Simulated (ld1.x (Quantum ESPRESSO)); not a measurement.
**Pseudopotential generation for oxygen: TM, PBE**

Task: generate the file, and judge it by its errors in other configurations, its logarithmic derivatives, its ghosts and its cutoff.

Program: ld1.x (Quantum ESPRESSO) 7.5. Reference atom: PBE, scalar-relativistic, spherical and spin-unpolarised. All values are calculated.

## Step 1: The design

Typed settings, in words:

| Quantity | Value |
| --- | --- |
| element | oxygen (O, Z = 8) |
| type | norm-conserving Troullier–Martins (Kleinman–Bylander form) |
| frozen core | [He] |
| valence charge | 6 |
| reference configuration | 2s2 2p4 |
| partial waves | 2s (bound): rc 0.95 bohr; 2p (bound): rc 1.10 bohr; 3d channel at -0.05 Ry: rc 1.00 bohr |
| local potential | all-electron potential smoothed inside 0.75 bohr (lloc = -1) |
| core correction | a·sin(br)/r model core inside 0.45 bohr |

The outer shells as boxes (Hund's rule for the drawing; the calculation is spin-unpolarised):

```
[He] core
2s [↑↓]
2p [↑↓][↑ ][↑ ]
```

The nodes and maxima of the atom's own shells, from an earlier all-electron run, set the scale for the radii.

All-electron outer shells of the reference configuration (PBE, scalar-relativistic, ld1.x):

```csv
shell,level (eV),outermost node (bohr),outermost maximum (bohr)
1s,-514.70,–,0.13
2s,-23.96,0.28,0.87
2p,-9.03,–,0.82
```

## Step 2: Generating the potential

The input, O.in:

```
 &input
   title='O', zed=8., rel=1, dft='PBE', iswitch=3,
   config='[He] 2s2 2p4 3d-2',
   nld=3, rlderiv=1.20, eminld=-4.0, emaxld=5.0, deld=0.02
 /
 &inputp
   pseudotype=2, tm=.true., lloc=-1, rcloc=0.75,
   nlcc=.true., rcore=0.45,
   file_pseudopw='O.UPF', file_wfcaegen='ae.wfc', file_wfcncgen='nc.wfc', file_beta='beta', file_chi='chi'
 /
3
2S  1  0   2.00   0.00  0.95  0.95  0.0
2P  2  1   4.00   0.00  1.10  1.10  0.0
3D  3  2  -2.00  -0.05  1.00  1.00  0.0
 &test
   configts(1)='2s2 2p4'
 /
```

The run is started by

```console
$ ld1.x < O.in > O.out
```

The output, O.out (without the banner and most projector matrices):

```text
     Program LD1 v.7.5
     --------------------------- All-electron run ----------------------------

     O
     scalar relativistic calculation

     atomic number is  8.00
     dft =PBE   lsd =0 sic =0 latt =0  beta=0.20 tr2=1.0E-14
     Exchange-correlation= PBE
                           (   1   4   3   4   0   0   0)
     mesh =1095 r(mesh) =  99.04343 a.u. xmin = -7.00 dx = 0.01250
     1 Ry =  13.60569312 eV, c = 137.03599908

     n l     nl                  e(Ry)          e(Ha)          e(eV)
     1 0     1S 1( 2.00)       -37.8295       -18.9148      -514.6969
     2 0     2S 1( 2.00)        -1.7611        -0.8806       -23.9616
     2 1     2P 1( 4.00)        -0.6637        -0.3319        -9.0308

     final scf error:  9.7E-15 reached in  23 iterations

     Etot =    -150.004152 Ry,     -75.002076 Ha,   -2040.910458 eV

     Ekin =     149.791567 Ry,      74.895784 Ha,    2038.018097 eV
     Encl =    -356.113718 Ry,    -178.056859 Ha,   -4845.173959 eV
     Eh   =      72.868749 Ry,      36.434374 Ha,     991.429835 eV
     Exc  =     -16.550750 Ry,      -8.275375 Ha,    -225.184431 eV

     normalization and overlap integrals

     s(1S/1S) =  1.000000  <r> =   0.1995  <r2> =    0.0538  r(max) =   0.1298
     s(2S/2S) =  1.000000  <r> =   1.1394  <r2> =    1.5805  r(max) =   0.8677
     s(2P/2P) =  1.000000  <r> =   1.2657  <r2> =    2.1375  r(max) =   0.8151

     ------------------------ End of All-electron run ------------------------

     --------------------- Generating NC pseudopotential ---------------------

      Generating local potential from pseudized AE potential:
      Matching radius rcloc =   0.7500

      Local pseudo, rcloc= 0.756 Estimated cut-off energy=    41.97 Ry

      Computing core charge for nlcc:

       r > 0.45 : true rho core
       r < 0.45 : rho core = a sin(br)/r    a=   3.90  b=   5.91

      Integrated core pseudo-charge :   0.39

      Wfc   2S  rcut= 0.947  Using Troullier-Martins method

      Wfc   2P  rcut= 1.100  Using Troullier-Martins method

      Wfc   3D  rcut= 0.996  Using Troullier-Martins method

     ------------------- End of pseudopotential generation -------------------

     [... the all-electron block is printed once more ...]


     Computing logarithmic derivative in   1.19343
     Computing logarithmic derivative in   1.19343
     Computing the partial wave expansion
     R is outside the sphere for l=    0 j= 0.00
     R is outside the sphere for l=    1 j= 0.00
     R is outside the sphere for l=    2 j= 0.00

     ---------------------- Testing the pseudopotential ----------------------

     O
     scalar relativistic calculation

     atomic number is  8.00   valence charge is  6.00
     dft =PBE   lsd =0 sic =0 latt =0  beta=0.20 tr2=1.0E-14
     mesh =1095 r(mesh) =  99.04343 xmin = -7.00 dx = 0.01250

     n l     nl             e AE (Ry)        e PS (Ry)    De AE-PS (Ry)
     1 0     2S   1( 2.00)       -1.76114       -1.76118        0.00003
     2 1     2P   1( 4.00)       -0.66375       -0.66376        0.00001

     eps = 2.7E-15  iter =  4

     Etot =    -150.004152 Ry,     -75.002076 Ha,   -2040.910458 eV
     Etotps =   -32.254440 Ry,     -16.127220 Ha,    -438.844018 eV

     Ekin =      22.213892 Ry,      11.106946 Ha,     302.235395 eV
     Encl =     -74.994429 Ry,     -37.497215 Ha,   -1020.351193 eV
     Ehrt =      27.273492 Ry,      13.636746 Ha,     371.074764 eV
     Ecxc =      -7.376947 Ry,      -3.688474 Ha,    -100.368478 eV
     (Ecc =      -0.632899 Ry,      -0.316450 Ha,      -8.611036 eV)
     Epseu=       0.629552 Ry,       0.314776 Ha,       8.565492 eV

     ---------------------- End of pseudopotential test ----------------------
```

Run time: 0.82 s. Hardware: 1 thread of Neoverse-V1, shared host. This counts the later configuration tests of the new file too.

All-electron and pseudo partial waves u(r) = r·R(r), from the program's wave files:

```
r (bohr)   2p AE   2p PS
   0.055  0.0370  0.0170
   0.110  0.1205  0.0665
   0.165  0.2229  0.1438
   0.220  0.3287  0.2420
   0.275  0.4290  0.3519
   0.330  0.5194  0.4642
   0.385  0.5980  0.5698
   0.440  0.6645  0.6618
   0.495  0.7193  0.7358
   0.550  0.7629  0.7903
   0.605  0.7962  0.8265
   0.660  0.8200  0.8474
   0.715  0.8355  0.8565
   0.770  0.8439  0.8576
   0.825  0.8460  0.8536
   0.880  0.8430  0.8463
   0.935  0.8357  0.8367
   0.990  0.8248  0.8249
   1.045  0.8110  0.8110
   1.100  0.7950  0.7950
   1.155  0.7771  0.7771
   1.210  0.7578  0.7578
   1.265  0.7376  0.7376
   1.320  0.7166  0.7166
   1.375  0.6951  0.6951
   1.430  0.6734  0.6734
```

## Step 3: Testing the new file in other configurations

The input, O.test.in:

```
 &input
   title='O', zed=8., rel=1, dft='PBE', iswitch=2,
   config='[He] 2s2 2p4 3d-2'
 /
 &test
   file_pseudo='O.UPF', nconf=8,
   configts(1)='2s2 2p4',
   configts(2)='2s2 2p3',
   configts(3)='2s2 2p2',
   configts(4)='2s2 2p1',
   configts(5)='2s2 2p0',
   configts(6)='2s1 2p4',
   configts(7)='2s2 2p4.3',
   configts(8)='2s1 2p5'
 /
```

The run is started by

```console
$ ld1.x < O.test.in > O.test.out
```

O.test.out, the pseudopotential blocks:

```text
     ---------------------- Testing the pseudopotential ----------------------

     O
     scalar relativistic calculation

     atomic number is  8.00   valence charge is  6.00
     dft =PBE   lsd =0 sic =0 latt =0  beta=0.20 tr2=1.0E-14
     mesh =1095 r(mesh) =  99.04343 xmin = -7.00 dx = 0.01250

     n l     nl             e AE (Ry)        e PS (Ry)    De AE-PS (Ry)
     1 0     2S   1( 2.00)       -1.76114       -1.76118        0.00003
     2 1     2P   1( 4.00)       -0.66375       -0.66376        0.00001

     eps = 9.2E-15  iter =  4

     Etot =    -150.004152 Ry,     -75.002076 Ha,   -2040.910457 eV
     Etotps =   -32.254440 Ry,     -16.127220 Ha,    -438.844013 eV

     Ekin =      22.213893 Ry,      11.106946 Ha,     302.235408 eV
     Encl =     -74.994430 Ry,     -37.497215 Ha,   -1020.351204 eV
     Ehrt =      27.273493 Ry,      13.636746 Ha,     371.074770 eV
     Ecxc =      -7.376947 Ry,      -3.688474 Ha,    -100.368479 eV
     (Ecc =      -0.632899 Ry,      -0.316450 Ha,      -8.611036 eV)
     Epseu=       0.629552 Ry,       0.314776 Ha,       8.565492 eV

     ---------------------- End of pseudopotential test ----------------------

     ---------------------- Testing the pseudopotential ----------------------

     O
     [...]
     n l     nl             e AE (Ry)        e PS (Ry)    De AE-PS (Ry)
     1 0     2S   1( 2.00)       -2.91523       -2.91571        0.00049
     2 1     2P   1( 3.00)       -1.79705       -1.79585       -0.00119

     eps = 6.3E-16  iter =  9

     Etot =    -148.796508 Ry,     -74.398254 Ha,   -2024.479622 eV
     Etotps =   -31.047109 Ry,     -15.523554 Ha,    -422.417435 eV
     dEtot_ae =       1.207644 Ry
     dEtot_ps =       1.207331 Ry,   Delta E=       0.000313 Ry

     [...]
     ---------------------- End of pseudopotential test ----------------------

     ---------------------- Testing the pseudopotential ----------------------

     O
     [...]
     n l     nl             e AE (Ry)        e PS (Ry)    De AE-PS (Ry)
     1 0     2S   1( 2.00)       -4.28836       -4.28758       -0.00078
     2 1     2P   1( 2.00)       -3.17823       -3.17075       -0.00748  !

     eps = 5.2E-15  iter =  7

     Etot =    -146.327963 Ry,     -73.163981 Ha,   -1990.893355 eV
     Etotps =   -28.582134 Ry,     -14.291067 Ha,    -388.879739 eV
     dEtot_ae =       3.676189 Ry
     dEtot_ps =       3.672306 Ry,   Delta E=       0.003883 Ry

     [...]
     ---------------------- End of pseudopotential test ----------------------

     ---------------------- Testing the pseudopotential ----------------------

     O
     [...]
     n l     nl             e AE (Ry)        e PS (Ry)    De AE-PS (Ry)
     1 0     2S   1( 2.00)       -5.84242       -5.83463       -0.00779  !
     2 1     2P   1( 1.00)       -4.77428       -4.74735       -0.02693  !

     eps = 4.1E-16  iter =  9

     Etot =    -142.368669 Ry,     -71.184335 Ha,   -1937.024424 eV
     Etotps =   -24.638309 Ry,     -12.319155 Ha,    -335.221275 eV
     dEtot_ae =       7.635483 Ry
     dEtot_ps =       7.616131 Ry,   Delta E=       0.019352 Ry

     [...]
     ---------------------- End of pseudopotential test ----------------------

     ---------------------- Testing the pseudopotential ----------------------

     O
     [...]
     n l     nl             e AE (Ry)        e PS (Ry)    De AE-PS (Ry)
     1 0     2S   1( 2.00)       -7.55005       -7.52020       -0.02986  !
     2 1     2P   1( 0.00)       -6.56027       -6.48313       -0.07713  !

     eps = 6.8E-15  iter =  9

     Etot =    -136.716273 Ry,     -68.358137 Ha,   -1860.119656 eV
     Etotps =   -19.034043 Ry,      -9.517021 Ha,    -258.971344 eV
     dEtot_ae =      13.287879 Ry
     dEtot_ps =      13.220397 Ry,   Delta E=       0.067482 Ry

     [...]
     ---------------------- End of pseudopotential test ----------------------

     ---------------------- Testing the pseudopotential ----------------------

     O
     [...]
     n l     nl             e AE (Ry)        e PS (Ry)    De AE-PS (Ry)
     1 0     2S   1( 1.00)       -2.92540       -2.92564        0.00024
     2 1     2P   1( 4.00)       -1.80506       -1.80619        0.00113

     eps = 1.8E-15  iter = 11

     Etot =    -147.677224 Ry,     -73.838612 Ha,   -2009.250990 eV
     Etotps =   -29.927450 Ry,     -14.963725 Ha,    -407.183700 eV
     dEtot_ae =       2.326928 Ry
     dEtot_ps =       2.326990 Ry,   Delta E=      -0.000062 Ry

     [...]
     ---------------------- End of pseudopotential test ----------------------

     ---------------------- Testing the pseudopotential ----------------------

     O
     [...]
     n l     nl             e AE (Ry)        e PS (Ry)    De AE-PS (Ry)
     1 0     2S   1( 2.00)       -1.46858       -1.46846       -0.00013
     2 1     2P   1( 4.30)       -0.38148       -0.38151        0.00003

     eps = 5.0E-15  iter = 14

     Etot =    -150.160161 Ry,     -75.080080 Ha,   -2043.033064 eV
     Etotps =   -32.410470 Ry,     -16.205235 Ha,    -440.966904 eV
     dEtot_ae =      -0.156009 Ry
     dEtot_ps =      -0.156030 Ry,   Delta E=       0.000021 Ry

     [...]
     ---------------------- End of pseudopotential test ----------------------

     ---------------------- Testing the pseudopotential ----------------------

     O
     [...]
     n l     nl             e AE (Ry)        e PS (Ry)    De AE-PS (Ry)
     1 0     2S   1( 1.00)       -1.79485       -1.79358       -0.00127
     2 1     2P   1( 5.00)       -0.69467       -0.69522        0.00054

     eps = 8.1E-15  iter =  8

     Etot =    -148.905333 Ry,     -74.452667 Ha,   -2025.960272 eV
     Etotps =   -31.156521 Ry,     -15.578261 Ha,    -423.906068 eV
     dEtot_ae =       1.098818 Ry
     dEtot_ps =       1.097919 Ry,   Delta E=       0.000900 Ry

     [...]
     ---------------------- End of pseudopotential test ----------------------
```

The tests as a table, with energies relative to 2s2 2p4.

| valence configuration | charge | ΔE all-electron (eV) | error AE − PS (meV) |
| --- | --- | --- | --- |
| 2s2 2p3 | +1 | 16.431 | +4.3 |
| 2s2 2p2 | +2 | 50.017 | +53 |
| 2s2 2p1 | +3 | 103.886 | +263 |
| 2s2 2p0 | +4 | 180.791 | +918 |
| 2s1 2p4 | +1 | 31.659 | -0.8 |
| 2s2 2p4.3 | -0.3 | -2.123 | +0.3 |
| 2s1 2p5 | 0 | 14.950 | +12 |

## Step 4: Does it scatter like the atom?

Taken from the files of the generation run. The phase is arctan(r·u′/u) with u = r·R, unwrapped, with energies in Ry. A pole is an energy at which the radial function vanishes at the test radius. The pseudo phase is shifted by a multiple of π to meet the all-electron one at the reference energy. Levels narrower than the energy grid can be missing from the poles. The last column is the largest difference on the grid between −1 and +1 Ry.

```tsv
channel	radius (bohr)	reference (Ry)	poles AE	poles PS	window around the reference with phases within 0.05 rad (Ry)	largest difference near zero (rad)
s	1.19	-1.76	3.00	2.91	the whole range	0.002
p	1.19	-0.66	2.92	2.96	the whole range	0.001
d	1.19	-0.05	none	none	the whole range	0.000
```

Phases (rad) along the scan:

| E (Ry) | s AE | s PS | p AE | p PS |
| --- | --- | --- | --- | --- |
| -4.00 | 0.704 | 0.702 | 1.028 | 1.029 |
| -3.52 | 0.523 | 0.521 | 0.966 | 0.967 |
| -3.04 | 0.264 | 0.263 | 0.881 | 0.882 |
| -2.56 | -0.075 | -0.076 | 0.761 | 0.762 |
| -2.08 | -0.441 | -0.441 | 0.581 | 0.582 |
| -1.60 | -0.752 | -0.752 | 0.305 | 0.306 |
| -1.12 | -0.979 | -0.980 | -0.086 | -0.086 |
| -0.64 | -1.139 | -1.139 | -0.521 | -0.521 |
| -0.16 | -1.252 | -1.253 | -0.870 | -0.870 |
| 0.32 | -1.335 | -1.337 | -1.105 | -1.104 |
| 0.80 | -1.399 | -1.401 | -1.260 | -1.259 |
| 1.28 | -1.449 | -1.452 | -1.367 | -1.366 |
| 1.76 | -1.490 | -1.494 | -1.445 | -1.443 |
| 2.24 | -1.525 | -1.529 | -1.505 | -1.503 |
| 2.72 | -1.555 | -1.560 | -1.554 | -1.550 |
| 3.20 | -1.581 | -1.587 | -1.594 | -1.590 |
| 3.68 | -1.605 | -1.611 | -1.629 | -1.624 |
| 4.16 | -1.626 | -1.634 | -1.661 | -1.655 |
| 4.64 | -1.646 | -1.655 | -1.690 | -1.683 |

## Step 5: Plane-wave convergence, by spherical Bessel functions

This step uses the generator's waves and projectors in a separate script. Basis: spherical Bessel functions vanishing at 20 bohr, q² up to the cutoff; potential fixed at the reference.

All-electron valence levels (Ry): 2s -1.7611, 2p -0.6637. The lowest levels of each channel (Ry) by cutoff; the last column sums, over occupied levels, occupation times the distance from the level at 400 Ry. A positive value at high cutoff is not a bound level.

| cutoff (Ry) | s #1 | p #1 | d #1 | f #1 | Σ f·Δε (mRy) |
| --- | --- | --- | --- | --- | --- |
| 8 | -1.6260 | -0.0584 | 0.0792 | 0.1206 | 2691.9 |
| 15 | -1.6447 | -0.1913 | 0.0792 | 0.1206 | 2122.6 |
| 21 | -1.6593 | -0.2816 | 0.0792 | 0.1206 | 1732.3 |
| 35 | -1.7129 | -0.4773 | 0.0792 | 0.1206 | 842.4 |
| 50 | -1.7488 | -0.5868 | 0.0792 | 0.1206 | 332.5 |
| 60 | -1.7555 | -0.6249 | 0.0792 | 0.1206 | 166.9 |
| 90 | -1.7581 | -0.6614 | 0.0792 | 0.1206 | 15.4 |
| 100 | -1.7583 | -0.6631 | 0.0792 | 0.1206 | 8.3 |
| 120 | -1.7593 | -0.6634 | 0.0792 | 0.1206 | 5.0 |
| 160 | -1.7609 | -0.6636 | 0.0792 | 0.1206 | 1.1 |
| 180 | -1.7611 | -0.6637 | 0.0792 | 0.1206 | 0.5 |
| 230 | -1.7611 | -0.6637 | 0.0792 | 0.1206 | 0.2 |
| 400 | -1.7612 | -0.6637 | 0.0792 | 0.1206 | 0.0 |

The sum stays within 10 mRy from 100 Ry and within 1 mRy from 180 Ry. The sum leaves out empty levels, which can need more. Ghost test: no level below the all-electron spectrum of its channel (s, p, d, f tested).

## Step 6: Summary of results

```
                                                quantity                  value
               cutoffs for 10 and 1 mRy, occupied levels      100 Ry and 180 Ry
                                            bound ghosts             none found
                            largest test error (AE − PS)  +918 meV, for 2s2 2p0
largest phase difference near zero energy, channels read              0.002 rad
```

**Reading.** The worst unpolarised test, 2s2 2p0, is off by 918 meV on 180.8 eV; by total energies transferability rates as poor. That test lies far up in energy; among those under 40 eV, nearer to bonding, the largest error is 12 meV. The potential is hard: the looser tolerance needs 100 Ry. The slowest occupied level is 2s: taken alone it needs 140 Ry to come within 1 mRy, against 100 Ry for 2p. It is free of bound ghosts as far as tested. Near zero energy the phases of the channels with partial waves agree within 0.002 rad. These are tests on the free atom; a crystal test is still owed.
